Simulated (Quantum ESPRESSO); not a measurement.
# HfGe (P-6m2) in Quantum ESPRESSO: single point with PBE

Aim: the single point of HfGe with PBE.

Program: Quantum ESPRESSO 7.5. These are calculated values, not measurements. Logs are shortened: lines on timing, memory, paths and dates and some standing lists are left out, and cuts for length are marked.

### Step 1. Starting point

It takes space group P-6m2 (No. 187, hexagonal). Conventional cell: a = 3.934 Å, b = 3.934 Å, c = 3.510 Å, α = 90.00°, β = 90.00°, γ = 120.00°. Hf (site symmetry -6m2) is surrounded by 3 Ge at 2.27 Å. Ge (site symmetry -6m2) has 3 Hf at 2.27 Å as nearest neighbours.

The cell was built by a generator and needn't be a form met in nature.

### Step 2. Single point, PBE

Contents of pw.in:

```
&CONTROL
  calculation = 'scf'
  prefix = 'pwscf'
  outdir = './tmp'
  pseudo_dir = './pseudo'
  tprnfor = .true.
  tstress = .true.
  disk_io = 'nowf'
/
&SYSTEM
  ibrav = 0
  nat = 2
  ntyp = 2
  ecutwfc = 132
  nbnd = 33
  occupations = 'smearing'
  smearing = 'fd'
  degauss = 0.00367493
/
&ELECTRONS
  conv_thr = 4d-10
  electron_maxstep = 120
  mixing_beta = 0.5
/
ATOMIC_SPECIES
Hf   178.4900 Hf.upf
Ge    72.6300 Ge.upf
CELL_PARAMETERS angstrom
   3.9335093900    0.0000000000    0.0000000000
  -1.9667546900    3.4065190500    0.0000000000
   0.0000000000    0.0000000000    3.5096193900
ATOMIC_POSITIONS crystal
Hf     0.0000000000    0.0000000000    0.5000000000
Ge     0.3333333300    0.6666666700    0.5000000000
K_POINTS automatic
2 2 2 0 0 0
```

Potentials or basis: PseudoDojo 0.4 SR PBE stringent.

Launch:

```console
> OMP_NUM_THREADS=1 pw.x -in pw.in > pw.out
```

pw.out:

```text
This program is part of the open-source Quantum ESPRESSO suite
     for quantum simulation of materials; please cite
[... 9 lines left out ...]
     --------------------
     sticks:   dense  smooth     PW     G-vecs:    dense   smooth      PW
     Sum        2017    2017    559                64981    64981    9655

     Using Slab Decomposition

     bravais-lattice index     =            0
     lattice parameter (alat)  =       7.4333  a.u.
     unit-cell volume          =     317.3567 (a.u.)^3
     number of atoms/cell      =            2
     number of atomic types    =            2
     number of electrons       =        48.00
     number of Kohn-Sham states=           33
     kinetic-energy cutoff     =     132.0000  Ry
     charge density cutoff     =     528.0000  Ry
     scf convergence threshold =      4.0E-10
     mixing beta               =       0.5000
     number of iterations used =            8  plain     mixing
     Exchange-correlation= PBE
                           (   1   4   3   4   0   0   0)

     celldm(1)=   7.433255  celldm(2)=   0.000000  celldm(3)=   0.000000
     celldm(4)=   0.000000  celldm(5)=   0.000000  celldm(6)=   0.000000

     crystal axes: (cart. coord. in units of alat)
               a(1) = (   1.000000   0.000000   0.000000 )
               a(2) = (  -0.500000   0.866025   0.000000 )
               a(3) = (   0.000000   0.000000   0.892236 )

     reciprocal axes: (cart. coord. in units 2 pi/alat)
               b(1) = (  1.000000  0.577350 -0.000000 )
               b(2) = (  0.000000  1.154701  0.000000 )
               b(3) = (  0.000000 -0.000000  1.120779 )

     PseudoPot. # 1 for Hf read from file:
     Hf.upf
     Pseudo is Norm-conserving + core correction, Zval = 26.0
     Generated using ONCVPSP code by D. R. Hamann
     Using radial grid of 1656 points,  8 beta functions with:
                l(1) =   0
                l(2) =   0
                l(3) =   1
                l(4) =   1
                l(5) =   2
                l(6) =   2
                l(7) =   3
                l(8) =   3

     PseudoPot. # 2 for Ge read from file:
     Ge.upf
     Pseudo is Norm-conserving + core correction, Zval = 22.0
     Generated using ONCVPSP code by D. R. Hamann
     Using radial grid of 1560 points,  6 beta functions with:
                l(1) =   0
                l(2) =   0
                l(3) =   1
                l(4) =   1
                l(5) =   2
                l(6) =   2

     atomic species   valence    mass     pseudopotential
     Hf               26.00   178.49000     Hf( 1.00)
     Ge               22.00    72.63000     Ge( 1.00)

     12 Sym. Ops. (no inversion) found

   Cartesian axes

     site n.     atom                  positions (alat units)
         1        Hf     tau(   1) = (   0.0000000   0.0000000   0.4461181  )
         2        Ge     tau(   2) = (  -0.0000000   0.5773503   0.4461181  )

     number of k points=     4  Fermi-Dirac smearing, width (Ry)=  0.0037
                       cart. coord. in units 2pi/alat
        k(    1) = (   0.0000000   0.0000000   0.0000000), wk =   0.2500000
        k(    2) = (   0.0000000   0.0000000  -0.5603897), wk =   0.2500000
        k(    3) = (   0.0000000  -0.5773503   0.0000000), wk =   0.7500000
        k(    4) = (   0.0000000  -0.5773503  -0.5603897), wk =   0.7500000

     Dense  grid:    64981 G-vectors     FFT dimensions: (  60,  60,  50)

     Initial potential from superposition of free atoms

     starting charge      47.9973, renormalised to      48.0000
     Starting wfcs are   30 randomized atomic wfcs +    3 random wfcs

     Self-consistent Calculation

     iteration #  1     ecut=   132.00 Ry     beta= 0.50
     Davidson diagonalization with overlap
     ethr =  1.00E-02,  avg # of iterations =  4.0

     Threshold (ethr) on eigenvalues was too large:
     Diagonalizing with lowered threshold

     Davidson diagonalization with overlap
     ethr =  2.38E-04,  avg # of iterations =  2.0

     total energy              =   -1127.15633373 Ry
     estimated scf accuracy    <       0.11738986 Ry

     iteration #  2     ecut=   132.00 Ry     beta= 0.50
     Davidson diagonalization with overlap
     ethr =  2.45E-04,  avg # of iterations =  2.0

     total energy              =   -1127.17401170 Ry
     estimated scf accuracy    <       0.00581470 Ry

     iteration #  3     ecut=   132.00 Ry     beta= 0.50
     Davidson diagonalization with overlap
     ethr =  1.21E-05,  avg # of iterations =  6.5

     total energy              =   -1127.17473481 Ry
     estimated scf accuracy    <       0.00090675 Ry

     iteration #  4     ecut=   132.00 Ry     beta= 0.50
     Davidson diagonalization with overlap
     ethr =  1.89E-06,  avg # of iterations =  2.0

     total energy              =   -1127.17480174 Ry
     estimated scf accuracy    <       0.00007060 Ry

     iteration #  5     ecut=   132.00 Ry     beta= 0.50
     Davidson diagonalization with overlap
     ethr =  1.47E-07,  avg # of iterations =  2.0

     total energy              =   -1127.17480874 Ry
     estimated scf accuracy    <       0.00000611 Ry

     iteration #  6     ecut=   132.00 Ry     beta= 0.50
     Davidson diagonalization with overlap
     ethr =  1.27E-08,  avg # of iterations =  2.0

     total energy              =   -1127.17480952 Ry
     estimated scf accuracy    <       0.00000045 Ry

     iteration #  7     ecut=   132.00 Ry     beta= 0.50
     Davidson diagonalization with overlap
     ethr =  9.36E-10,  avg # of iterations =  2.0

     total energy              =   -1127.17480958 Ry
     estimated scf accuracy    <       0.00000002 Ry

     iteration #  8     ecut=   132.00 Ry     beta= 0.50
     Davidson diagonalization with overlap
     ethr =  3.24E-11,  avg # of iterations =  2.0

     total energy              =   -1127.17480959 Ry
     estimated scf accuracy    <          4.4E-10 Ry

     iteration #  9     ecut=   132.00 Ry     beta= 0.50
     Davidson diagonalization with overlap
     ethr =  9.14E-13,  avg # of iterations =  3.2

     End of self-consistent calculation

          k = 0.0000 0.0000 0.0000 (  8119 PWs)   bands (ev):

  -149.6612 -96.8420 -96.8420 -96.8000 -48.3967 -17.3827 -17.3827 -16.9001
   -10.6163 -10.5965 -10.5965 -10.5831 -10.5831   1.7528   1.8600   1.8600
     1.8726   1.8726   1.8934   1.9006   3.2390  10.7113  10.7113  12.3282
    15.8239  16.6284  16.6284  18.3217  21.1843  21.1843  23.1189  25.8211
    25.8211

          k = 0.0000 0.0000-0.5604 (  8136 PWs)   bands (ev):

  -149.6612 -96.8420 -96.8420 -96.8001 -48.3920 -17.3698 -17.3698 -17.0475
   -10.6028 -10.6028 -10.5987 -10.5827 -10.5827   1.7958   1.8563   1.8563
     1.8746   1.8836   1.8836   1.9008   4.2450  10.2075  11.1095  11.1095
    14.9460  14.9460  18.5916  19.9706  20.9041  22.9486  22.9486  23.7059
    23.7059

          k = 0.0000-0.5774 0.0000 (  8134 PWs)   bands (ev):

  -149.6612 -96.8420 -96.8420 -96.8000 -48.3936 -17.4542 -17.3685 -16.8990
   -10.7412 -10.6690 -10.5977 -10.5817 -10.5627   1.8476   1.8545   1.8625
     1.8641   1.8730   1.8912   1.9026   4.9265   9.5255  12.8127  13.2414
    13.5849  14.8500  16.3023  16.7127  20.2268  21.3215  22.6837  25.3150
    25.8687

          k = 0.0000-0.5774-0.5604 (  8108 PWs)   bands (ev):

  -149.6612 -96.8420 -96.8420 -96.8001 -48.3890 -17.4383 -17.3550 -17.0434
   -10.7405 -10.6684 -10.6043 -10.5876 -10.5424   1.8489   1.8562   1.8598
     1.8719   1.8764   1.8845   1.8948   5.8745  10.0703  10.8159  13.8029
    14.2837  14.7719  15.3041  17.6024  18.9545  19.5006  22.4361  25.9047
    26.1826

     the Fermi energy is    13.6939 ev

!    total energy              =   -1127.17480959 Ry
     estimated scf accuracy    <          2.1E-11 Ry
     smearing contrib. (-TS)   =      -0.00181451 Ry
     internal energy E=F+TS    =   -1127.17299508 Ry

     The total energy is F=E-TS. E is the sum of the following terms:
     one-electron contribution =    -911.75064403 Ry
     hartree contribution      =     480.51110345 Ry
     xc contribution           =    -136.96336827 Ry
     ewald contribution        =    -558.97008623 Ry

     convergence has been achieved in   9 iterations

     Forces acting on atoms (cartesian axes, Ry/au):

     atom    1 type  1   force =     0.00000000    0.00000000    0.00000000
     atom    2 type  2   force =     0.00000000    0.00000000    0.00000000

     Total force =     0.000000     Total SCF correction =     0.000000

     Computing stress (Cartesian axis) and pressure

          total   stress  (Ry/bohr**3)                   (kbar)     P=      392.05
   0.00412067  -0.00000000   0.00000000          606.17       -0.00        0.00
  -0.00000000   0.00412067   0.00000000           -0.00      606.17        0.00
   0.00000000   0.00000000  -0.00024602            0.00        0.00      -36.19

=------------------------------------------------------------------------------=
   JOB DONE.
=------------------------------------------------------------------------------=
```

Wall time 19 s (1 thread of Arm Neoverse V1, shared host); peak memory 0.15 GiB.

What came out:

- Free energy: -15335.9946 eV
- Pressure: 39.2 GPa
- Band gap on the k mesh: none (metal or under the smearing width)

Levels at points of the mesh, in eV from the Fermi level:
| k point | band 20 | band 21 | band 22 | band 23 | band 24 | band 25 | band 26 | band 27 | band 28 | band 29 |
| --- | --- | --- | --- | --- | --- | --- | --- | --- | --- | --- |
| (0.00, 0.00, 0.00) | -11.79 | -10.45 | -2.98 | -2.98 | -1.37 | 2.13 | 2.93 | 2.93 | 4.63 | 7.49 |
| (0.00, 0.00, -0.50) | -11.79 | -9.45 | -3.49 | -2.58 | -2.58 | 1.25 | 1.25 | 4.90 | 6.28 | 7.21 |
| (0.00, -0.50, 0.00) | -11.79 | -8.77 | -4.17 | -0.88 | -0.45 | -0.11 | 1.16 | 2.61 | 3.02 | 6.53 |
| (0.00, -0.50, -0.50) | -11.80 | -7.82 | -3.62 | -2.88 | 0.11 | 0.59 | 1.08 | 1.61 | 3.91 | 5.26 |

Caveat: the k mesh is coarse (spacing up to 0.92 Å⁻¹), so the values aren't converged; the pressure on the cell as given is tens of GPa.
